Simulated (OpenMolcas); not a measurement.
# CH3BTe (SMILES B1C[Te]1): levels of theory compared

Wanted: a comparison of 6 runs (HF/STO-3G, HF/3-21G, HF/def2-SVP, HF/def2-TZVP, PBE0/def2-SVP, B3LYP/def2-SVPD) of CH3BTe. 

The results are computed with OpenMolcas 26.06.

4 further runs of the same task are left out: 1 that didn't finish, 3 set aside as unsound or not needed.

### Step 1. The structure to begin with

CH3BTe has 6 atoms, charge 0, and is taken as a singlet. SMILES: `B1C[Te]1`. The shape comes from GFN2-xTB, which is rough for such elements, and wasn't checked as a minimum.

Bond lengths: B1–C2 1.519 Å, B1–Te3 2.072 Å, C2–Te3 2.212 Å, B1–H4 1.154 Å, C2–H5 1.080 Å, C2–H6 1.080 Å. Angles: B1–C2–Te3 64.4°, C2–B1–Te3 74.3°, B1–Te3–C2 41.4°, B1–C2–H5 122.0°, B1–C2–H6 122.0°, Te3–C2–H5 113.9°, Te3–C2–H6 113.8°, C2–B1–H4 143.4°, Te3–B1–H4 142.4°, H5–C2–H6 111.3°.

### Step 2. Energy and gradient at HF/STO-3G (run 1)

The input, calc.input:

```
&gateway
baslib = $CurrDir
coord
6
angstrom
B       -0.475950      -0.603850      -0.470850
C        0.176710       0.583020       0.216120
Te       1.031450      -1.396630       0.708540
H       -1.311740      -0.902480      -1.208470
H        0.861710       1.238170      -0.302210
H       -0.282170       1.081770       1.056880
basis = STO-3G
group = NoSym
&seward
&scf
thresholds = 1e-10 1e-07 1e-07 1e-05
prorbitals = 1 1
&alaska
```

The basis set STO-3G is read from a file made from the Basis Set Exchange's data (not shown).

Command:

```bash
export MOLCAS_MEM=1860
pymolcas calc.input > calc.log
```

The log of the run:

```text
--- Start Module: gateway ---
[...]
--- Stop Module: gateway /rc=_RC_ALL_IS_WELL_ ---
[...]
      Basis functions           40
[...]
--- Start Module: scf ---
[...]
       Convergence after  14 Iterations
[...]
::    Total SCF energy                              -6610.6184214375
[...]
      Total spin, S                                     0.0000000000
[...]
      Total electronic charge=   66.000000
      Total            charge=   -0.000000
[...]
      Dipole Moment (debye):
      Origin of the operator (angstrom)=    0.8345   -1.1521    0.5707
                   X= -1.0372E+00               Y=  1.4303E+00               Z= -7.1138E-01           Total=  1.9046E+00
      Quadrupole Moment (debye*angstrom):
[...]
--- Stop Module: scf /rc=_RC_ALL_IS_WELL_ ---
--- Start Module: alaska ---
[...]
 *              Molecular gradients               *
 **************************************************
  Irreducible representation: a
 ------------------------------------------------------------------------------------------
                              X                       Y                       Z
 ------------------------------------------------------------------------------------------
  B1                7.90658496912400E-04    1.06549601605543E-02    1.69743205464457E-03
  C2               -1.86104455612108E-02    1.28859209504810E-02   -1.36892333432712E-02
  TE3               1.05611398080576E-02   -1.90458948106311E-02    6.77452934814937E-03
  H4                8.51361189411648E-04   -2.62895817786313E-03    4.71392961471473E-04
  H5                7.52941346968239E-04   -1.16539869735632E-03    5.24968615726662E-03
  H6                5.65434471990045E-03   -7.00629425124166E-04   -5.03807178309224E-04
 ------------------------------------------------------------------------------------------
--- Stop Module: alaska /rc=_RC_ALL_IS_WELL_ ---
[...]
```

Wall time 1.8 s (1 thread of AMD EPYC 9R45 (Zen 5), shared host); peak memory 0.37 GiB.

### Step 3. Energy and gradient at HF/3-21G (run 2)

The input, geom.xyz:

```xyz
6

B     -0.475950    -0.603850    -0.470850
C      0.176710     0.583020     0.216120
Te     1.031450    -1.396630     0.708540
H     -1.311740    -0.902480    -1.208470
H      0.861710     1.238170    -0.302210
H     -0.282170     1.081770     1.056880
```

The input, mol.input:

```
* CH3BTe Hartree-Fock

&GATEWAY
  BasLib
  $CurrDir
  Coord
  geom.xyz
  Basis
  3-21G
  Group
  NoSym

&SEWARD

&SCF
  Thresholds
  1e-10 1e-07 1e-07 1e-05
  PrOrbitals
  1 2

&ALASKA
```

The basis set 3-21G is read from a file made from the Basis Set Exchange's data (not shown).

Command:

```bash
export MOLCAS_MEM=1860
pymolcas mol.input > mol.log
```

The log of the run:

```text
--- Start Module: gateway ---
[...]
--- Stop Module: gateway /rc=_RC_ALL_IS_WELL_ ---
[...]
      Basis functions           55
[...]
--- Start Module: scf ---
[...]
       Convergence after  13 Iterations
[...]
::    Total SCF energy                              -6646.6020173528
[...]
      Total spin, S                                     0.0000000000
[...]
      Total electronic charge=   66.000000
      Total            charge=   -0.000000
[...]
      Dipole Moment (debye):
      Origin of the operator (angstrom)=    0.8345   -1.1521    0.5707
                   X= -7.1762E-01               Y=  1.1421E+00               Z= -4.7446E-01           Total=  1.4298E+00
      Quadrupole Moment (debye*angstrom):
[...]
--- Stop Module: scf /rc=_RC_ALL_IS_WELL_ ---
--- Start Module: alaska ---
[...]
 *              Molecular gradients               *
 **************************************************
  Irreducible representation: a
 ------------------------------------------------------------------------------------------
                              X                       Y                       Z
 ------------------------------------------------------------------------------------------
  B1                2.30345699516121E-02   -1.13401914187872E-02    1.79520861990436E-02
  C2               -3.54097232155759E-03   -2.25476949394317E-02   -5.18735352475641E-03
  TE3              -3.16323727711527E-02    2.48626991893062E-02   -2.37471288296103E-02
  H4                7.26537903677915E-03    1.53450427274360E-03    6.34340583341508E-03
  H5                2.71259505149013E-03    3.85798811039129E-03    1.96248966238555E-03
  H6                2.16080105282934E-03    3.63269478582806E-03    2.67650065952196E-03
 ------------------------------------------------------------------------------------------
--- Stop Module: alaska /rc=_RC_ALL_IS_WELL_ ---
[...]
```

Wall time 2.3 s (1 thread of AMD EPYC 9R45 (Zen 5), shared host); peak memory 0.39 GiB.

Run 3 isn't shown in full; the table further down has it.

### Step 4. Energy and gradient at HF/def2-TZVP (core potential) (run 4)

The input, input.xyz:

```xyz
6

B     -0.475950    -0.603850    -0.470850
C      0.176710     0.583020     0.216120
Te     1.031450    -1.396630     0.708540
H     -1.311740    -0.902480    -1.208470
H      0.861710     1.238170    -0.302210
H     -0.282170     1.081770     1.056880
```

The input, calc.input:

```
* CH3BTe Hartree-Fock
>>> EXPORT MOLCAS_PRINT=2

&gateway
 baslib=$CurrDir
 coord=input.xyz
 basis=def2-TZVP
 group=NoSym

&seward

&scf
 thresholds=1e-10 1e-07 1e-07 1e-05
 prorbitals=1 2

&alaska
```

The basis set def2-TZVP is read from a file made from the Basis Set Exchange's data (not shown).

Command:

```bash
export MOLCAS_MEM=1860
pymolcas calc.input > calc.log
```

The log of the run:

```text
--- Start Module: gateway ---
[...]
--- Stop Module: gateway /rc=_RC_ALL_IS_WELL_ ---
[...]
      Basis functions          130
[...]
--- Start Module: scf ---
[...]
       Convergence after  16 Iterations
[...]
::    Total SCF energy                               -331.2897407857
[...]
      Total spin, S                                     0.0000000000
[...]
      Total electronic charge=   38.000000
      Total            charge=   -0.000000
[...]
      Dipole Moment (debye):
      Origin of the operator (angstrom)=    0.8345   -1.1521    0.5707
                   X= -7.0927E-01               Y=  1.2599E+00               Z= -4.5326E-01           Total=  1.5152E+00
      Quadrupole Moment (debye*angstrom):
[...]
--- Stop Module: scf /rc=_RC_ALL_IS_WELL_ ---
[...]
--- Start Module: alaska ---
[...]
 *              Molecular gradients               *
 **************************************************
  Irreducible representation: a
 ------------------------------------------------------------------------------------------
                              X                       Y                       Z
 ------------------------------------------------------------------------------------------
  B1                3.59536037396690E-03   -1.02188036831665E-02    1.70414926064488E-03
  C2               -1.48099149992031E-03   -1.07359047639832E-02   -2.10273339816380E-03
  TE3              -1.22194776010716E-02    7.59404668909802E-03   -9.37547085657897E-03
  H4                8.31525794585009E-03    3.84063835959558E-03    7.49071484350550E-03
  H5                1.04121892072895E-03    4.85291176535885E-03    9.44165893401072E-04
  H6                7.48631860430615E-04    4.66711163321598E-03    1.33917425718222E-03
 ------------------------------------------------------------------------------------------
--- Stop Module: alaska /rc=_RC_ALL_IS_WELL_ ---
[...]
```

Run time: 24 s. Hardware: 1 thread of AMD EPYC 9R45 (Zen 5), shared host; peak memory 0.91 GiB.

Run 5 isn't shown in full; the table further down has it.

### Step 5. Energy and forces at B3LYP/def2-SVPD (core potential) (run 6)

The input, run.inp:

```
&GATEWAY
BasLib = $CurrDir
Coord
6
angstrom
B       -0.475950      -0.603850      -0.470850
C        0.176710       0.583020       0.216120
Te       1.031450      -1.396630       0.708540
H       -1.311740      -0.902480      -1.208470
H        0.861710       1.238170      -0.302210
H       -0.282170       1.081770       1.056880
Basis = def2-SVPD
Group = NoSym
&SEWARD
GridInput
Grid=UltraFine
End of Grid
&SCF
KSDFT = B3LYP
Thresholds = 1e-10 1e-07 1e-07 1e-05
PrOrbitals = 1 2
&ALASKA
```

The basis set def2-SVPD is read from a file made from the Basis Set Exchange's data (not shown).

Command:

```bash
export MOLCAS_MEM=1860
pymolcas run.inp > run.log
```

The log of the run:

```text
--- Start Module: gateway ---
[...]
--- Stop Module: gateway /rc=_RC_ALL_IS_WELL_ ---
[...]
      Basis functions           99
[...]
--- Start Module: scf ---
[...]
       Convergence after  16 Iterations
[...]
::    Total KS-DFT energy                            -332.7949658102
[...]
      Total spin, S                                     0.0000000000
[...]
      Total electronic charge=   38.000000
      Total            charge=   -0.000000
[...]
      Dipole Moment (debye):
      Origin of the operator (angstrom)=    0.8345   -1.1521    0.5707
                   X= -1.3403E-01               Y=  8.1219E-01               Z= -1.9782E-02           Total=  8.2341E-01
      Quadrupole Moment (debye*angstrom):
[...]
--- Stop Module: scf /rc=_RC_ALL_IS_WELL_ ---
[...]
--- Start Module: alaska ---
[...]
 *              Molecular gradients               *
 **************************************************
  Irreducible representation: a
 ------------------------------------------------------------------------------------------
                              X                       Y                       Z
 ------------------------------------------------------------------------------------------
  B1               -2.21569076293626E-03   -1.03722253599573E-02   -3.18008372798140E-03
  C2                4.37212769174011E-03   -5.19672019852102E-03    3.45801203535179E-03
  TE3              -1.45348968054897E-02    1.67133512293809E-02   -1.02852288164978E-02
  H4                1.36123067504386E-02    6.58154956751322E-03    1.22547808448124E-02
  H5               -6.84424383480442E-03   -4.63966270739080E-03    6.26154382828847E-03
  H6                5.61039696104393E-03   -3.08629253099824E-03   -8.50902416403310E-03
 ------------------------------------------------------------------------------------------
--- Stop Module: alaska /rc=_RC_ALL_IS_WELL_ ---
[...]
```

It took 24 s on 1 thread of AMD EPYC 9R45 (Zen 5), shared host; peak memory 0.55 GiB.

### Step 6. All runs side by side

```
run                             level  integration grid   energy (Eh)  dipole moment (D)  HOMO energy (eV)  LUMO energy (eV)  wall time
  1                         HF/STO-3G                 –  -6610.618421               1.90             -6.45              5.90      1.8 s
  2                          HF/3-21G                 –  -6646.602017               1.43             -8.52              2.01      2.3 s
  3      HF/def2-SVP (core potential)                 –   -331.207272               1.45             -8.53              1.92      3.6 s
  4     HF/def2-TZVP (core potential)                 –   -331.289741               1.52             -8.56              1.71       24 s
  5    PBE0/def2-SVP (core potential)         UltraFine   -332.623434               0.84             -6.57             -1.54       12 s
  6  B3LYP/def2-SVPD (core potential)         UltraFine   -332.794966               0.82             -6.40             -1.79       24 s
```

### Step 7. Results

```
                       quantity          value
            run 6: total energy  -332.79497 Eh
           run 6: dipole moment         0.82 D
             run 6: HOMO energy       -6.40 eV
             run 6: LUMO energy       -1.79 eV
           run 6: HOMO–LUMO gap        4.61 eV
run 6: largest force on an atom     1.256 eV/Å
```

In words: The dipole moment (its size) runs from 0.82 D (B3LYP/def2-SVPD) to 1.90 D (HF/STO-3G). The two ends differ in method and basis and core potential. The HOMO–LUMO gap runs from 4.61 eV (B3LYP/def2-SVPD) to 12.35 eV (HF/STO-3G). Totals of different functionals can't be ranked against each other. Some runs of one species differ in core potentials or relativity; totals across that change don't compare. In run 1 the basis is minimal, so the values are rough. In runs 1, 2 relativity is left out where basis or elements ask for it. All runs together took 68 s, the longest 24 s.
